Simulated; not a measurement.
# GaO3: a trial structure relaxed, part 2 of 3

Where does GaO3 go from the start given, ReO3 type (Pm-3m, No. 221)?

DFT PBE, scalar-relativistic, plane waves, PAW. The steps go on from the part before.

### 3 Rough relaxation on the coarse mesh

input.yaml reads:

```yaml
crystal:
  lattice:
    - [3.7035538294, 0.0, 0.0]
    - [0.0, 3.7035538294, 0.0]
    - [0.0, 0.0, 3.7035538294]
  atoms:
    - { symbol: Ga, position: [0.0, 0.0, 0.0] }
    - { symbol: O, position: [0.5, 0.0, 0.0], spin: 0.95 }
    - { symbol: O, position: [0.0, 0.5, 0.0], spin: 0.95 }
    - { symbol: O, position: [0.0, 0.0, 0.5], spin: 0.95 }
basis:
  ecutwfc: 420
kpoints:
  mp_grid: { grid: [6, 6, 6] }
hamiltonian:
  xc: pbe
scf:
  occupations: { method: gaussian, width: 0.1 }
  lower_state_search: "off"
output:
  forces: true
  stress: true
  eigenvalues: true
  populations: true
magnetization:
  spin_polarized: true
relax:
  adjacent_minimum: "off"
  f_tol: 0.04
  max_steps: 70
  cell: { stress_tol: 0.4 }
```

The run is started by

```bash
$ dft run input.yaml --threads 1 --pin off --max-ram 2560MiB --backend cpu --events-out ev --progress --plain --runs-dir out
```

The program printed:

```text
Warning: RAYON_NUM_THREADS=1 ignored (pool sized by the plan → 1); use --threads N
Engine: dft, aarch64-unknown-linux-gnu
Pseudopotentials: kind: paw
Pseudopotential: Ga, paw, valence charge 13, recommended cutoff 420 eV (normal), Ga.paw
Pseudopotential: O, paw, valence charge 6, recommended cutoff 420 eV (normal), O.paw
Functional definition: PBE
  parameter kappa = 0.804
  parameter beta = 0.06672455060314922
  exchange = pbe_x(kappa = kappa, mu = beta*pi^2/3)
  correlation = pbe_c(beta = beta)
Crystal: 4 atoms, lattice volume = 50.799 Å³
Basis set: ecut = 420 eV, 1021 PW (Γ), exchange–correlation on 50×50×50 points (8 copies of the dense FFT grid, shifted against one another)
Bands: 21, of which v1, the nominal top of the filled ones, is band 16 counted from 1 (15 counted from 0)
Symmetry: 48 space group operations
Space group: Pm-3m (ITA 221), of the structure as read, at distance tolerance 3.7e-5 Å
Magnetic group: BNS 221.92 (UNI 1594), of the structure as read, at distance tolerance 3.7e-5 Å
k-points: 20 of 216
Non-local potential: Ga, projectors of the file, l = 0: 2, l = 1: 2, l = 2: 3, l = 3: 1
Non-local potential: O, projectors of the file, l = 0: 2, l = 1: 2, l = 2: 1
PAW form: soft (Blöchl's): semilocal exchange-correlation on the pseudo side does not see the compensation charge
PAW one-centre angular grid: Ga, 590 points (default); XC on 64 Gauss nodes
PAW one-centre angular grid: O, 110 points (default); XC on 64 Gauss nodes
Initial density: superposition of atomic densities (chi_scale 0.1, normalization cell, long waves kept (reshape's long-wave potential 0.02 eV rms))
Starting moments: Σ|m| = 2.85 μB on 3 of 4 sites
Initial wavefunctions: pseudopotential atomic-orbital guess
Functional: x = pbe(κ = 0.804, μ = 0.2195149727645171), c = pbe(β = 0.06672455060314922)
SCF iter   1: F=—  HF=-5478.958578 eV  |F-HF|=—  |Δ(HF+E_count)|=         —  Δρ=5.87e-2 (↑5.20e-2 ↓5.87e-2)  dr2=2.49e0  dr2_m=3.34e-1  M=2.987 μB ∫|m|=3.044 μB  β_m=1.00  ethr=3.10e-3  ⟨swp⟩=5.1  Hψ=3567  notcnv=0
preconditioner: auto → Kerker (q_TF=auto, 2.513 Å⁻¹)  [metal: Δε(μ)=0.042 eV  Ē_g=18.772 eV  σ=0.100 eV  W_gap=0.23  n_scr=18 (ndim 8)  ℏωp=29.0 eV  f_vac=0.136  D(μ)=2.54/eV (n_scr^D=26)]
spin=Collinear: Kerker preconditioning applied to the charge; magnetization (m = ρ↑ − ρ↓) channel mixes plain (no charge-response kernel on spin).
SCF iter   2: F=—  HF=-5478.489882 eV  |F-HF|=—  |Δ(HF+E_count)|=   4.69e-1  Δρ=3.48e-2 (↑3.31e-2 ↓3.48e-2)  dr2=1.37e0  dr2_m=1.01e-2  M=3.000 μB ∫|m|=3.082 μB  β_m=1.00  ethr=3.10e-3  ⟨swp⟩=2.0  Hψ=1894  notcnv=0  defer=27
SCF iter   3: F=—  HF=-5477.941964 eV  |F-HF|=—  |Δ(HF+E_count)|=   5.48e-1  Δρ=1.02e-2 (↑6.43e-3 ↓1.02e-2)  dr2=1.02e-1  dr2_m=7.93e-3  M=3.000 μB ∫|m|=3.081 μB  β_m=1.00  ethr=3.10e-3  ⟨swp⟩=2.4  Hψ=1524  notcnv=0  defer=27
SCF iter   4: F=—  HF=-5477.925740 eV  |F-HF|=—  |Δ(HF+E_count)|=   1.62e-2  Δρ=4.79e-3 (↑4.52e-3 ↓4.79e-3)  dr2=8.16e-2  dr2_m=1.51e-4  M=3.000 μB ∫|m|=3.085 μB  β_m=1.00  ethr=3.28e-4  ⟨swp⟩=2.0  Hψ=1869  notcnv=0  defer=22
SCF iter   5: F=—  HF=-5477.975578 eV  |F-HF|=—  |Δ(HF+E_count)|=   4.98e-2  Δρ=9.18e-3 (↑6.47e-3 ↓9.18e-3)  dr2=4.82e-2  dr2_m=1.85e-3  M=3.000 μB ∫|m|=3.084 μB  β_m=1.00  ethr=2.63e-4  ⟨swp⟩=2.2  Hψ=1674  notcnv=0  defer=22
SCF iter   6: F=—  HF=-5477.948767 eV  |F-HF|=—  |Δ(HF+E_count)|=   2.68e-2  Δρ=2.63e-3 (↑2.63e-3 ↓2.26e-3)  dr2=8.09e-3  dr2_m=5.78e-5  M=3.000 μB ∫|m|=3.085 μB  β_m=1.00  ethr=1.55e-4  ⟨swp⟩=3.0  Hψ=1354  notcnv=0  defer=22
SCF iter   7: F=—  HF=-5477.948582 eV  |F-HF|=—  |Δ(HF+E_count)|=   1.85e-4  Δρ=1.18e-3 (↑1.05e-3 ↓1.18e-3)  dr2=1.36e-3  dr2_m=7.28e-6  M=3.000 μB ∫|m|=3.086 μB  β_m=1.00  ethr=2.61e-5  ⟨swp⟩=2.0  Hψ=1606  notcnv=0  defer=22
SCF iter   8: F=—  HF=-5477.950928 eV  |F-HF|=—  |Δ(HF+E_count)|=   2.35e-3  Δρ=1.13e-3 (↑9.11e-4 ↓1.13e-3)  dr2=9.08e-4  dr2_m=1.07e-5  M=3.000 μB ∫|m|=3.086 μB  β_m=0.30  ethr=4.40e-6  ⟨swp⟩=2.0  Hψ=1280  notcnv=0  defer=22
Mixer restart at iter 8: flushing history
spin-set hold released at iteration 8 (site moments contracting): the magnetisation degrees of freedom join the quasi-Newton model from the next iteration; the mixer history was flushed
SCF iter   9: F=—  HF=-5477.952470 eV  |F-HF|=—  |Δ(HF+E_count)|=   1.54e-3  Δρ=9.39e-4 (↑7.00e-4 ↓9.39e-4)  dr2=6.53e-4  dr2_m=1.21e-5  M=3.000 μB ∫|m|=3.087 μB  β_m=0.65  ethr=2.93e-6  ⟨swp⟩=1.0  Hψ=818  notcnv=0  defer=22
SCF iter  10: F=—  HF=-5477.954787 eV  |F-HF|=—  |Δ(HF+E_count)|=   2.32e-3  Δρ=1.72e-4 (↑1.72e-4 ↓1.62e-4)  dr2=1.23e-4  dr2_m=1.41e-6  M=3.000 μB ∫|m|=3.087 μB  β_m=0.65  ethr=2.11e-6  ⟨swp⟩=2.6  Hψ=1514  notcnv=0  defer=22
SCF iter  11: F=—  HF=-5477.954972 eV  |F-HF|=—  |Δ(HF+E_count)|=   1.85e-4  Δρ=1.23e-4 (↑1.18e-4 ↓1.23e-4)  dr2=7.21e-5  dr2_m=1.43e-7  M=3.000 μB ∫|m|=3.087 μB  β_m=0.80  ethr=3.96e-7  ⟨swp⟩=2.0  Hψ=1182  notcnv=0  defer=22
SCF iter  12: F=—  HF=-5477.955599 eV  |F-HF|=—  |Δ(HF+E_count)|=   6.26e-4  Δρ=7.32e-5 (↑7.06e-5 ↓7.32e-5)  dr2=2.22e-5  dr2_m=7.42e-8  M=3.000 μB ∫|m|=3.087 μB  β_m=0.89  ethr=2.32e-7  ⟨swp⟩=2.6  Hψ=1358  notcnv=0  defer=22
SCF iter  13: F=—  HF=-5477.955643 eV  |F-HF|=—  |Δ(HF+E_count)|=   4.42e-5  Δρ=2.40e-5 (↑2.40e-5 ↓2.34e-5)  dr2=8.88e-7  dr2_m=5.73e-8  M=3.000 μB ∫|m|=3.087 μB  β_m=0.93  ethr=7.17e-8  ⟨swp⟩=2.3  Hψ=1347  notcnv=0  defer=22
iter 14 did not close the SCF: its close was put off until two iterations running show no level that it waits for move by more than its bar (scf_convergence_deferred on its scf_iter line)
SCF iter  14: F=-5477.955644 eV  HF=-5477.955644 eV  |F-HF|=8.61e-9  |Δ(HF+E_count)|=   1.18e-6  Δρ=3.92e-6 (↑2.95e-6 ↓3.92e-6)  dr2=1.35e-8  dr2_m=1.34e-9  M=3.000 μB ∫|m|=3.087 μB  β_m=0.96  ethr=3.23e-10  ⟨swp⟩=4.9  Hψ=4113  notcnv=0
iter 15 did not close the SCF: its close was put off until two iterations running show no level that it waits for move by more than its bar (scf_convergence_deferred on its scf_iter line)
SCF iter  15: F=-5477.955644 eV  HF=-5477.955644 eV  |F-HF|=3.36e-9  |Δ(HF+E_count)|=   1.61e-8  Δρ=8.69e-7 (↑8.69e-7 ↓6.17e-7)  dr2=4.97e-10  dr2_m=6.55e-11  M=3.000 μB ∫|m|=3.087 μB  β_m=0.98  ethr=4.35e-11  ⟨swp⟩=1.5  Hψ=2402  notcnv=0
SCF iter  16: F=-5477.955644 eV  HF=-5477.955644 eV  |F-HF|=5.43e-10  |Δ(HF+E_count)|=   3.41e-9  Δρ=2.13e-7 (↑1.73e-7 ↓2.13e-7)  dr2=6.58e-11  dr2_m=2.12e-12  M=3.000 μB ∫|m|=3.087 μB  ethr=1.60e-12  ⟨swp⟩=1.0  Hψ=2405  notcnv=0
SCF 1 converged in 16 iterations: F = -5477.955644 eV  dr2 = 6.58e-11
relax step   1: F+E_penalty+E_count = -5477.95564398 eV  Δ(F+E_penalty+E_count) = +0.000e0 eV  max|allowed force component| = 5.317e-30 eV/Å  Δτ_max = 0.0000 Å  P = +19.934 GPa  Ω = 50.799 Å³  (16 SCF iters, dr2 threshold 1.00e-7 eV, accepted)
Crystal: 4 atoms, lattice volume = 54.401 Å³
Basis set: ecut = 420 eV, 1045 PW (Γ), exchange–correlation on 50×50×50 points (8 copies of the dense FFT grid, shifted against one another)
Initial density: handed on by an earlier stage of this run
Starting moments: Σ|m| = 2.85 μB on 3 of 4 sites; this step starts from the density that it was given
Initial wavefunctions: those handed on with the density
iter 1 solved again at ethr=9.55e-5 eV; its pass at ethr=3.10e-3 eV (dr2=2.96e-2 eV) is discarded
SCF iter   1: F=—  HF=-5478.264632 eV  |F-HF|=—  |Δ(HF+E_count)|=         —  Δρ=4.95e-3 (↑4.95e-3 ↓2.97e-3)  dr2=2.93e-2  dr2_m=9.69e-4  M=3.000 μB ∫|m|=3.106 μB  β_m=0.30  ethr=9.55e-5  ⟨swp⟩=1.0  Hψ=4935  notcnv=0
preconditioner: auto → none  [metal: Δε(μ)=0.085 eV  Ē_g=16.772 eV  σ=0.100 eV  W_gap=0.45  n_scr=18 (ndim 8)  ℏωp=28.0 eV  f_vac=0.218  D(μ)=2.10/eV (n_scr^D=18)]
SCF iter   2: F=—  HF=-5478.254821 eV  |F-HF|=—  |Δ(HF+E_count)|=   9.81e-3  Δρ=2.32e-3 (↑2.32e-3 ↓1.36e-3)  dr2=5.38e-3  dr2_m=7.07e-4  M=3.000 μB ∫|m|=3.105 μB  β_m=0.40  ethr=9.45e-5  ⟨swp⟩=2.8  Hψ=1455  notcnv=0
SCF iter   3: F=—  HF=-5478.253777 eV  |F-HF|=—  |Δ(HF+E_count)|=   1.04e-3  Δρ=1.23e-3 (↑7.46e-4 ↓1.23e-3)  dr2=2.29e-4  dr2_m=3.72e-4  M=3.000 μB ∫|m|=3.103 μB  β_m=0.61  ethr=1.73e-5  ⟨swp⟩=2.4  Hψ=1379  notcnv=0
SCF iter   4: F=—  HF=-5478.254220 eV  |F-HF|=—  |Δ(HF+E_count)|=   4.42e-4  Δρ=5.00e-4 (↑2.07e-4 ↓5.00e-4)  dr2=3.71e-5  dr2_m=5.30e-5  M=3.000 μB ∫|m|=3.101 μB  β_m=0.74  ethr=7.39e-7  ⟨swp⟩=2.0  Hψ=1425  notcnv=0
SCF iter   5: F=—  HF=-5478.254267 eV  |F-HF|=—  |Δ(HF+E_count)|=   4.78e-5  Δρ=1.75e-4 (↑1.52e-4 ↓1.75e-4)  dr2=4.11e-5  dr2_m=8.16e-7  M=3.000 μB ∫|m|=3.100 μB  β_m=0.60  ethr=1.20e-7  ⟨swp⟩=2.1  Hψ=1480  notcnv=0
SCF iter   6: F=—  HF=-5478.254249 eV  |F-HF|=—  |Δ(HF+E_count)|=   1.89e-5  Δρ=3.53e-5 (↑3.33e-5 ↓3.53e-5)  dr2=1.15e-7  dr2_m=4.90e-7  M=3.000 μB ∫|m|=3.100 μB  β_m=0.80  ethr=1.20e-7  ⟨swp⟩=2.0  Hψ=1353  notcnv=0
SCF iter   7: F=-5478.254249 eV  HF=-5478.254249 eV  |F-HF|=2.91e-9  |Δ(HF+E_count)|=   6.18e-7  Δρ=4.95e-6 (↑4.95e-6 ↓2.83e-6)  dr2=4.80e-9  dr2_m=5.18e-9  M=3.000 μB ∫|m|=3.100 μB  ethr=3.70e-10  ⟨swp⟩=5.5  Hψ=3639  notcnv=0
SCF 2 converged in 7 iterations: F = -5478.254249 eV  dr2 = 4.80e-9
relax step   2: F+E_penalty+E_count = -5478.25424922 eV  Δ(F+E_penalty+E_count) = -2.986e-1 eV  max|allowed force component| = 9.528e-30 eV/Å  Δτ_max = 0.0000 Å  P = +8.702 GPa  Ω = 54.401 Å³  energy of the carried Pulay correction = -1.685e-2 eV  (7 SCF iters, dr2 threshold 4.00e-7 eV, accepted)
Crystal: 4 atoms, lattice volume = 57.561 Å³
Basis set: ecut = 420 eV, 1141 PW (Γ), exchange–correlation on 50×50×50 points (8 copies of the dense FFT grid, shifted against one another)
iter 1 solved again at ethr=5.18e-5 eV; its pass at ethr=3.10e-3 eV (dr2=1.60e-2 eV) is discarded
SCF iter   1: F=—  HF=-5478.342213 eV  |F-HF|=—  |Δ(HF+E_count)|=         —  Δρ=3.70e-3 (↑3.70e-3 ↓2.28e-3)  dr2=1.57e-2  dr2_m=9.78e-4  M=3.000 μB ∫|m|=3.117 μB  β_m=0.30  ethr=5.18e-5  ⟨swp⟩=1.3  Hψ=5102  notcnv=0
preconditioner: auto → none  [metal: Δε(μ)=0.007 eV  Ē_g=16.430 eV  σ=0.100 eV  W_gap=0.04  n_scr=18 (ndim 8)  ℏωp=27.3 eV  f_vac=0.225  D(μ)=3.03/eV (n_scr^D=26)]
SCF iter   2: F=—  HF=-5478.337245 eV  |F-HF|=—  |Δ(HF+E_count)|=   4.97e-3  Δρ=1.83e-3 (↑1.78e-3 ↓1.83e-3)  dr2=2.71e-3  dr2_m=9.86e-4  M=3.000 μB ∫|m|=3.116 μB  β_m=0.40  ethr=5.08e-5  ⟨swp⟩=2.9  Hψ=1531  notcnv=0
SCF iter   3: F=—  HF=-5478.337264 eV  |F-HF|=—  |Δ(HF+E_count)|=   1.92e-5  Δρ=1.54e-3 (↑6.47e-4 ↓1.54e-3)  dr2=2.11e-4  dr2_m=5.33e-4  M=3.000 μB ∫|m|=3.114 μB  β_m=0.69  ethr=8.76e-6  ⟨swp⟩=2.6  Hψ=1428  notcnv=0
SCF iter   4: F=—  HF=-5478.337826 eV  |F-HF|=—  |Δ(HF+E_count)|=   5.62e-4  Δρ=4.06e-4 (↑2.14e-4 ↓4.06e-4)  dr2=5.28e-5  dr2_m=3.45e-5  M=3.000 μB ∫|m|=3.111 μB  β_m=0.70  ethr=6.79e-7  ⟨swp⟩=2.0  Hψ=1450  notcnv=0
SCF iter   5: F=—  HF=-5478.337830 eV  |F-HF|=—  |Δ(HF+E_count)|=   3.57e-6  Δρ=1.43e-4 (↑1.17e-4 ↓1.43e-4)  dr2=2.47e-5  dr2_m=1.39e-6  M=3.000 μB ∫|m|=3.110 μB  β_m=0.59  ethr=1.70e-7  ⟨swp⟩=2.4  Hψ=1599  notcnv=0
SCF iter   6: F=—  HF=-5478.337820 eV  |F-HF|=—  |Δ(HF+E_count)|=   9.62e-6  Δρ=3.12e-5 (↑3.12e-5 ↓2.97e-5)  dr2=9.57e-8  dr2_m=4.07e-7  M=3.000 μB ∫|m|=3.110 μB  β_m=0.79  ethr=1.29e-9  ⟨swp⟩=4.8  Hψ=4501  notcnv=0
SCF iter   7: F=-5478.337820 eV  HF=-5478.337820 eV  |F-HF|=2.13e-9  |Δ(HF+E_count)|=   5.57e-7  Δρ=3.59e-6 (↑2.01e-6 ↓3.59e-6)  dr2=2.90e-9  dr2_m=2.27e-9  M=3.000 μB ∫|m|=3.110 μB  ethr=3.09e-10  ⟨swp⟩=5.0  Hψ=3589  notcnv=0
SCF 3 converged in 7 iterations: F = -5478.337820 eV  dr2 = 2.90e-9
relax step   3: F+E_penalty+E_count = -5478.33782045 eV  Δ(F+E_penalty+E_count) = -8.357e-2 eV  max|allowed force component| = 8.145e-31 eV/Å  Δτ_max = 0.0000 Å  P = +1.434 GPa  Ω = 57.561 Å³  energy of the carried Pulay correction = -3.072e-2 eV  (7 SCF iters, dr2 threshold 4.00e-7 eV, accepted)
[... 10 lines left out ...]
relax step   4: F+E_penalty+E_count = -5478.33767912 eV  Δ(F+E_penalty+E_count) = +1.413e-4 eV  max|allowed force component| = 1.960e-30 eV/Å  Δτ_max = 0.0000 Å  P = -0.131 GPa  Ω = 58.310 Å³  energy of the carried Pulay correction = -3.389e-2 eV  (6 SCF iters, dr2 threshold 4.00e-7 eV, accepted)
[... 11 lines left out ...]
relax step   5: F+E_penalty+E_count = -5478.40760272 eV  Δ(F+E_penalty+E_count) = -6.992e-2 eV  max|allowed force component| = 3.197e-30 eV/Å  Δτ_max = 0.0000 Å  P = +1.600 GPa  Ω = 58.310 Å³  stress off target by 1.60e0 GPa  SCF on the basis re-selected at this cell (its energy is not comparable with the rows above)  (6 SCF iters)
[... 12 lines left out ...]
relax step   6: F+E_penalty+E_count = -5478.40852586 eV  Δ(F+E_penalty+E_count) = -9.231e-4 eV  max|allowed force component| = 1.923e-30 eV/Å  Δτ_max = 0.0000 Å  P = +0.246 GPa  Ω = 59.089 Å³  energy of the carried Pulay correction = -3.535e-3 eV  (6 SCF iters, dr2 threshold 4.00e-7 eV, accepted)
iter 1 solved again at ethr=1.35e-7 eV; its pass at ethr=3.10e-3 eV (dr2=4.19e-5 eV) is discarded
SCF iter   1: F=—  HF=-5478.411708 eV  |F-HF|=—  |Δ(HF+E_count)|=         —  Δρ=1.02e-4 (↑1.02e-4 ↓9.44e-5)  dr2=1.68e-6  dr2_m=3.41e-7  M=3.000 μB ∫|m|=3.114 μB  β_m=0.30  ethr=1.35e-7  ⟨swp⟩=3.0  Hψ=5785  notcnv=0
preconditioner: auto → none  [metal: Δε(μ)=0.025 eV  Ē_g=16.380 eV  σ=0.100 eV  W_gap=0.14  n_scr=18 (ndim 8)  ℏωp=26.9 eV  f_vac=0.228  D(μ)=2.89/eV (n_scr^D=26)]
SCF iter   2: F=—  HF=-5478.412018 eV  |F-HF|=—  |Δ(HF+E_count)|=   3.10e-4  Δρ=6.86e-5 (↑6.86e-5 ↓6.48e-5)  dr2=6.79e-7  dr2_m=1.61e-7  M=3.000 μB ∫|m|=3.114 μB  β_m=0.51  ethr=5.41e-9  ⟨swp⟩=2.2  Hψ=1429  notcnv=0
SCF iter   3: F=—  HF=-5478.412358 eV  |F-HF|=—  |Δ(HF+E_count)|=   3.40e-4  Δρ=1.62e-5 (↑1.62e-5 ↓1.52e-5)  dr2=4.80e-8  dr2_m=9.51e-9  M=3.000 μB ∫|m|=3.114 μB  β_m=0.52  ethr=2.19e-9  ⟨swp⟩=2.9  Hψ=1572  notcnv=0
iter 4 met the thresholds in force, and the SCF goes on: an eigenvalue changes by 0.10 meV, over its tolerance of 0.08 meV (output.eigenvalues, Limitations)
SCF iter   4: F=-5478.412357 eV  HF=-5478.412357 eV  |F-HF|=1.79e-7  |Δ(HF+E_count)|=   1.65e-6  Δρ=1.89e-6 (↑1.79e-6 ↓1.89e-6)  dr2=1.93e-9  dr2_m=2.46e-10  M=3.000 μB ∫|m|=3.114 μB  β_m=0.57  ethr=8.26e-12  ⟨swp⟩=4.0  Hψ=3881  notcnv=0
SCF iter   5: F=-5478.412357 eV  HF=-5478.412357 eV  |F-HF|=8.11e-9  |Δ(HF+E_count)|=   1.75e-7  Δρ=5.85e-7 (↑5.73e-7 ↓5.85e-7)  dr2=2.58e-10  dr2_m=3.67e-11  M=3.000 μB ∫|m|=3.114 μB  ethr=6.23e-12  ⟨swp⟩=2.1  Hψ=2753  notcnv=0
SCF 7 converged in 5 iterations: F = -5478.412357 eV  dr2 = 2.58e-10
relax step   7: F+E_penalty+E_count = -5478.41235680 eV  Δ(F+E_penalty+E_count) = -3.831e-3 eV  max|allowed force component| = 1.952e-30 eV/Å  Δτ_max = 0.0000 Å  P = +0.274 GPa  Ω = 59.089 Å³  stress off target by 2.74e-1 GPa  SCF on the basis re-selected at this cell (its energy is not comparable with the rows above)  (5 SCF iters)
basis re-selected at this cell: Δ(F+E_penalty+E_count) = -3.831e-3 eV, ΔP = +0.027 GPa vs the last step (what re-selecting the basis moved, of the pressure what is left beyond the Pulay correction that the steps carried, after the strain that the cell walked since its last selection, with what the two solves' SCF thresholds leave and, on support functions, any second-order correction that the steps lacked; it is no measure of the basis error at this ecutwfc). This SCF's stress stands 2.74e-1 GPa from its target on what of the cell is left free (relax.cell.stress_tol is 4.00e-1 GPa) and its largest allowed force component is 1.95e-30 eV/Å (relax.f_tol is 4.00e-2 eV/Å): within both
SCF converged after 5 iterations
an eigenvalue changed by more than its tolerance at an iteration that met the thresholds in force, so the SCF went on 1 time: the last check found none over its tolerance
Magnetization: 3.0000 μB (17.0000 up, 14.0000 down)
Absolute magnetization: 3.1071 μB (∫|ρ↑−ρ↓|, with the PAW one-centre terms)
Spin contamination: 0.0135 ħ² per cell (⟨S²⟩ above its minimum at these occupations)
Per-site moments (μB) at R_I (Å): [(-0.012994930349378209, 0.8033324998987975), (0.8885275660545952, 0.8033324998987975), (0.8885275660545953, 0.8033324998987975), (0.8885275660545948, 0.8033324998987975)]
Free energy (F): -5478.412357 eV
Harris-Foulkes:  -5478.412357 eV  (|F-HF|=8.11e-9)
Internal energy: -5478.397896 eV  (E = F + TS)
E sigma→0 (E₀):  -5478.405126 eV
Entropy (-TS):   -0.014461 eV (-3.615 meV/atom)
Fermi energy:    1.658872 eV
--- Per-component energies (eV) ---
  E_band       = -210.789346
  E_kinetic    = 626.752714
  E_local      = -3774.032553  (includes V_loc(G=0)·N_el)
  E_nonlocal   = 582.270467
  E_hartree    = 1609.971983
  E_xc         = -281.749171
  E_vxc        = -329.228161  (∫ρ·V_xc dr)
  E_paw        = -2473.242643  (= ΣΔE_a)
  E_vpaw       = -536.503229  (= ΣTr[D̂ρ^β])
  E_aug_tail   = 0.007162  (compensation charges beyond the density's cutoff)
  E_ewald      = -1768.375855
  E_smearing   = -0.014461  (= −TS)
  E_closure    = 0.000000  (closes the sum)
  Σ components = -5478.412357   (vs F -5478.412357, Δ=0.00e0)
--- Forces (eV/Å), atoms counted from 1 ---
  atom   1  Ga    -0.00000000    -0.00000000     0.00000000
  atom   2  O      0.00000000     0.00000000     0.00000000
  atom   3  O      0.00000000     0.00000000     0.00000000
  atom   4  O      0.00000000     0.00000000    -0.00000000
  max |Σ_I F_I| component: 2.71e-30 eV/Å
--- Stress (GPa, compression-positive) ---
        0.273528       0.000000      -0.000000
        0.000000       0.273528       0.000000
       -0.000000       0.000000       0.273528
  P = ⅓ Tr σ = 0.2735 GPa (2.735 kbar)
--- Band table (eV; the first three rows and the last of 40) ---
  k-point 0 ↑: bands = ["-17.1366", "-15.8124", "-15.8124", "-10.6889", "-10.6889", "-10.6889", "-9.9335", "-9.9335", "-3.2751", "-3.2751", "-3.2751", "-0.0712", "-0.0712", "-0.0712", "0.1960", "0.1960", "0.1960", "5.3169", "9.6191", "16.2981", "16.2981"]
  k-point 1 ↑: bands = ["-17.0429", "-15.8237", "-15.8088", "-10.6990", "-10.6990", "-10.6887", "-10.1969", "-9.9330", "-3.1871", "-3.1871", "-3.0761", "-0.1486", "-0.1208", "-0.1194", "-0.1194", "0.1509", "0.1509", "6.0100", "9.9667", "15.1700", "16.6512"]
  k-point 2 ↑: bands = ["-16.8305", "-15.8605", "-15.8015", "-10.7190", "-10.7190", "-10.7019", "-10.6883", "-9.9321", "-2.9939", "-2.9939", "-2.6351", "-0.8123", "-0.2802", "-0.2802", "-0.2201", "0.1082", "0.1082", "7.5337", "10.7789", "13.8843", "16.5310"]
  k-point 19 ↓: bands = ["-14.2436", "-14.2436", "-14.2436", "-11.1235", "-11.1235", "-10.7739", "-10.7739", "-10.7739", "-6.1058", "-0.0427", "-0.0427", "-0.0427", "1.5145", "1.5145", "2.8649", "2.8649", "2.8649", "11.9740", "12.1528", "12.1528", "12.1528"]
--- Relaxed structure (5 steps of the walk, 5 accepted, 2 SCFs on fresh bases) ---
  F+E_penalty+E_count = -5478.41235680 eV   max|allowed force component| = 1.952e-30 eV/Å   (the final SCF, on the basis selected at the relaxed cell)
  cell:  # Å, volume = 59.0887 Å³
    - [3.894945454054776, 1.604941620322695e-35, -1.7333369499485123e-33]
    - [1.604941620322695e-35, 3.894945454054776, 0.0]
    - [-4.49383653690355e-34, 0.0, 3.894945454054776]
  atoms:
    - { symbol: Ga, position: [2.5391705476440863e-38, -2.0938216920162284e-48, 6.34792637025335e-39] }
    - { symbol: O, position: [0.5, 1.2318104357637407e-48, -2.1159754564731408e-39] }
    - { symbol: O, position: [-8.463901825357008e-39, 0.5, -2.1159754562584524e-39] }
    - { symbol: O, position: [-8.463901821530611e-39, -2.708448584558908e-37, 0.5] }
--- Löwdin populations: 4 sites ---
  site symbol       q [e]    m [muB]
     0     Ga     11.9503    -0.1092
     1      O      6.3174     1.0416
     2      O      6.3174     1.0416
     3      O      6.3174     1.0416
  spilling = 0.003148 (of n_electrons = 31.000000)
```

Run time: 26 s. Hardware: 1 thread of Arm Neoverse V1, shared host; peak memory 0.33 GiB.

Relaxation path:

| step | E - E(step 1) (eV/cell) | largest force component (eV/Å) | pressure (GPa) | volume (Å³) |
| --- | --- | --- | --- | --- |
| 1 | 0.0000 | 0.0000 | 19.93 | 50.80 |
| 2 | -0.2986 | 0.0000 | 8.70 | 54.40 |
| 3 | -0.3822 | 0.0000 | 1.43 | 57.56 |
| 4 | -0.3820 | 0.0000 | -0.13 | 58.31 |
| 5 | -0.4520 | 0.0000 | 1.60 | 58.31 |
| 6 | -0.4529 | 0.0000 | 0.25 | 59.09 |
| 7 | -0.4567 | 0.0000 | 0.27 | 59.09 |

Step 1 is the start. Steps 5, 7 each repeat the geometry before them on a plane-wave basis chosen anew, so the energy can jump there without any move.

|  | before | after | change |
| --- | --- | --- | --- |
| a (Å) | 3.704 | 3.895 | +5.2 % |
| b (Å) | 3.704 | 3.895 | +5.2 % |
| c (Å) | 3.704 | 3.895 | +5.2 % |
| volume (Å³/atom) | 12.70 | 14.77 | +16.3 % |
| shortest distance (Å) | 1.852 | 1.947 | +5.2 % |
| space group (0.01 Å) | Pm-3m | Pm-3m | same |

Forces and stress were held to the start's 48 operations: a distortion of lower symmetry was not tested.

Per atom:

```
atom  moment in the atom's sphere (μB)  Löwdin electrons
 Ga1                             -0.01             11.95
  O2                              0.89              6.32
  O3                              0.89              6.32
  O4                              0.89              6.32
```

(Part 2 of 3 ends here.)
